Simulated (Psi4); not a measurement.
# InF (SMILES [F][In]) at B2PLYP/def2-SVPD (density fitting, core potential, density fitting for correlation, sweep point 2)

Aim: the energy change on altering one bond length of InF at B2PLYP/def2-SVPD (density fitting, core potential, density fitting for correlation, sweep point 2), from 2 runs. 

The calculation is run with Psi4 1.11.

### Step 1. The molecule

InF: 2 atoms, total charge 0, spin state singlet. SMILES: `[F][In]`. Geometry: a GFN2-xTB relaxation, a rough one for these elements and not checked as a minimum.

Bond lengths: F1–In2 2.025 Å.

### Step 2. A single-point energy at B2PLYP/def2-SVPD (density fitting, core potential, density fitting for correlation, sweep point 2)

Contents of job.dat:

```
memory 1600 mb

molecule {
  F      0.000000     0.000000     0.000000
  In     0.000000     0.000000     2.025490
  units angstrom
  symmetry c1
}

set {
  basis def2-SVPD
  puream true
  scf_type df
  dft_radial_points 99
  dft_spherical_points 590
  num_frozen_docc 5
}

energy('b2plyp')
print_variables()
```

Started as:

```console
$ psi4 -n 1 job.dat job.out
```

job.out:

```text
[...]
    !!!  WARNING: ECP capability is in beta. Please check occupations closely.  !!!
[...]
  Running in c1 symmetry.
[...]
  Nuclear repulsion =   49.377924757283438
[...]
  Multiplicity = 1
[...]
  Nalpha       = 15
  Nbeta        = 15
[...]
    Number of basis functions: 55
[...]
   @DF-RKS iter   1:  -289.39170536363520   -1.07686e+00   1.05699e-02 ADIIS/DIIS
[...]
   @DF-RKS iter   8:  -289.53535335932486   -6.93592e-09   1.80657e-07 DIIS
[...]
    Orbital Energies [Eh]
    ---------------------
    Doubly Occupied:
       1A    -25.260779     2A     -4.972897     3A     -3.315683
       4A     -3.315683     5A     -3.307792     6A     -1.199888
       7A     -0.878946     8A     -0.878946     9A     -0.872086
      10A     -0.872086    11A     -0.868212    12A     -0.468409
      13A     -0.416942    14A     -0.416942    15A     -0.313532
[...]
  @DF-RKS Final Energy:  -289.53535335932486
   => Energetics <=
    Nuclear Repulsion Energy =             49.3779247572834379
    One-Electron Energy =                -573.8237209565046442
    Two-Electron Energy =                 247.9854474143969014
    DFT Exchange-Correlation Energy =     -13.0750045745005874
    Empirical Dispersion Energy =           0.0000000000000000
    VV10 Nonlocal Energy =                  0.0000000000000000
    Total Energy =                       -289.5353533593248585
[...]
 Multipole Moments:
 ------------------------------------------------------------------------------------
     Multipole            Electronic (a.u.)      Nuclear  (a.u.)        Total (a.u.)
 ------------------------------------------------------------------------------------
 L = 1.  Multiply by 2.5417464519 to convert [e a0] to [Debye]
 Dipole X            :         -0.0000002            0.0000000           -0.0000002
 Dipole Y            :          0.0000000            0.0000000            0.0000000
 Dipole Z            :         19.6120537          -18.1564068            1.4556469
 Magnitude           :                                                    1.4556469
[...]
```

It took 3.9 s on 1 thread of AMD EPYC 7B13 (Zen 3), shared host; peak memory 0.37 GiB.

### Step 3. The distorted shape at the same level

Contents of job.dat:

```
memory 1600 mb

molecule {
  0 1
  F      0.000000     0.000000    -1.012710
  In     0.000000     0.000000     2.025490
  units angstrom
  symmetry c1
}

set basis def2-SVPD
set reference rks
set puream true
set scf_type df
set dft_radial_points 99
set dft_spherical_points 590
set num_frozen_docc 5

energy_value, wavefunction = energy("b2plyp", return_wfn=True)
print_variables()
```

Started as:

```console
$ psi4 -i job.dat -o job.out -n 1
```

job.out:

```text
[...]
    !!!  WARNING: ECP capability is in beta. Please check occupations closely.  !!!
[...]
  Running in c1 symmetry.
[...]
  Nuclear repulsion =   32.918995726624317
[...]
  Multiplicity = 1
[...]
  Nalpha       = 15
  Nbeta        = 15
[...]
    Number of basis functions: 55
[...]
   @DF-RKS iter   1:  -289.28558820861753   -1.13000e+00   1.12829e-02 DIIS/ADIIS
[...]
   @DF-RKS iter   9:  -289.45463218748841   -4.05199e-08   8.02881e-07 DIIS
[...]
    Orbital Energies [Eh]
    ---------------------
    Doubly Occupied:
       1A    -25.150099     2A     -5.043146     3A     -3.383916
       4A     -3.383916     5A     -3.380311     6A     -1.058456
       7A     -0.945161     8A     -0.945161     9A     -0.941375
      10A     -0.941375    11A     -0.939861    12A     -0.423030
      13A     -0.294221    14A     -0.294221    15A     -0.290991
[...]
  @DF-RKS Final Energy:  -289.45463218748841
   => Energetics <=
    Nuclear Repulsion Energy =             32.9189957266243169
    One-Electron Energy =                -540.6542430745971615
    Two-Electron Energy =                 231.3218563846997426
    DFT Exchange-Correlation Energy =     -13.0412412242152822
    Empirical Dispersion Energy =           0.0000000000000000
    VV10 Nonlocal Energy =                  0.0000000000000000
    Total Energy =                       -289.4546321874884143
[...]
 Multipole Moments:
 ------------------------------------------------------------------------------------
     Multipole            Electronic (a.u.)      Nuclear  (a.u.)        Total (a.u.)
 ------------------------------------------------------------------------------------
 L = 1.  Multiply by 2.5417464519 to convert [e a0] to [Debye]
 Dipole X            :         -0.0000000            0.0000000           -0.0000000
 Dipole Y            :          0.0000000            0.0000000            0.0000000
 Dipole Z            :         31.4248583          -27.2342965            4.1905618
 Magnitude           :                                                    4.1905618
[...]
```

Wall time 3.9 s (1 thread of AMD EPYC 7B13 (Zen 3), shared host); peak memory 0.36 GiB.

### Step 4. Summary of results

At B2PLYP/def2-SVPD (density fitting, core potential, density fitting for correlation, sweep point 2), 5 core orbitals frozen:

```
                                                          quantity          value
                                         first shape: total energy  -289.62771 Eh
                    first shape: HOMO energy (SCF part's orbitals)       -8.53 eV
                    first shape: LUMO energy (SCF part's orbitals)       -0.85 eV
                  first shape: HOMO–LUMO gap (SCF part's orbitals)        7.68 eV
                                     distorted shape: total energy  -289.55019 Eh
                distorted shape: HOMO energy (SCF part's orbitals)       -7.92 eV
                distorted shape: LUMO energy (SCF part's orbitals)       -2.14 eV
              distorted shape: HOMO–LUMO gap (SCF part's orbitals)        5.78 eV
energy change with the F1–In2 bond stretched from 2.025 to 3.038 Å       2.109 eV
```

In words: With the F1–In2 bond stretched from 2.025 to 3.038 Å the energy rises by 2.11 eV (49 kcal/mol). The first shape isn't relaxed at this level, so the change isn't measured from a minimum.
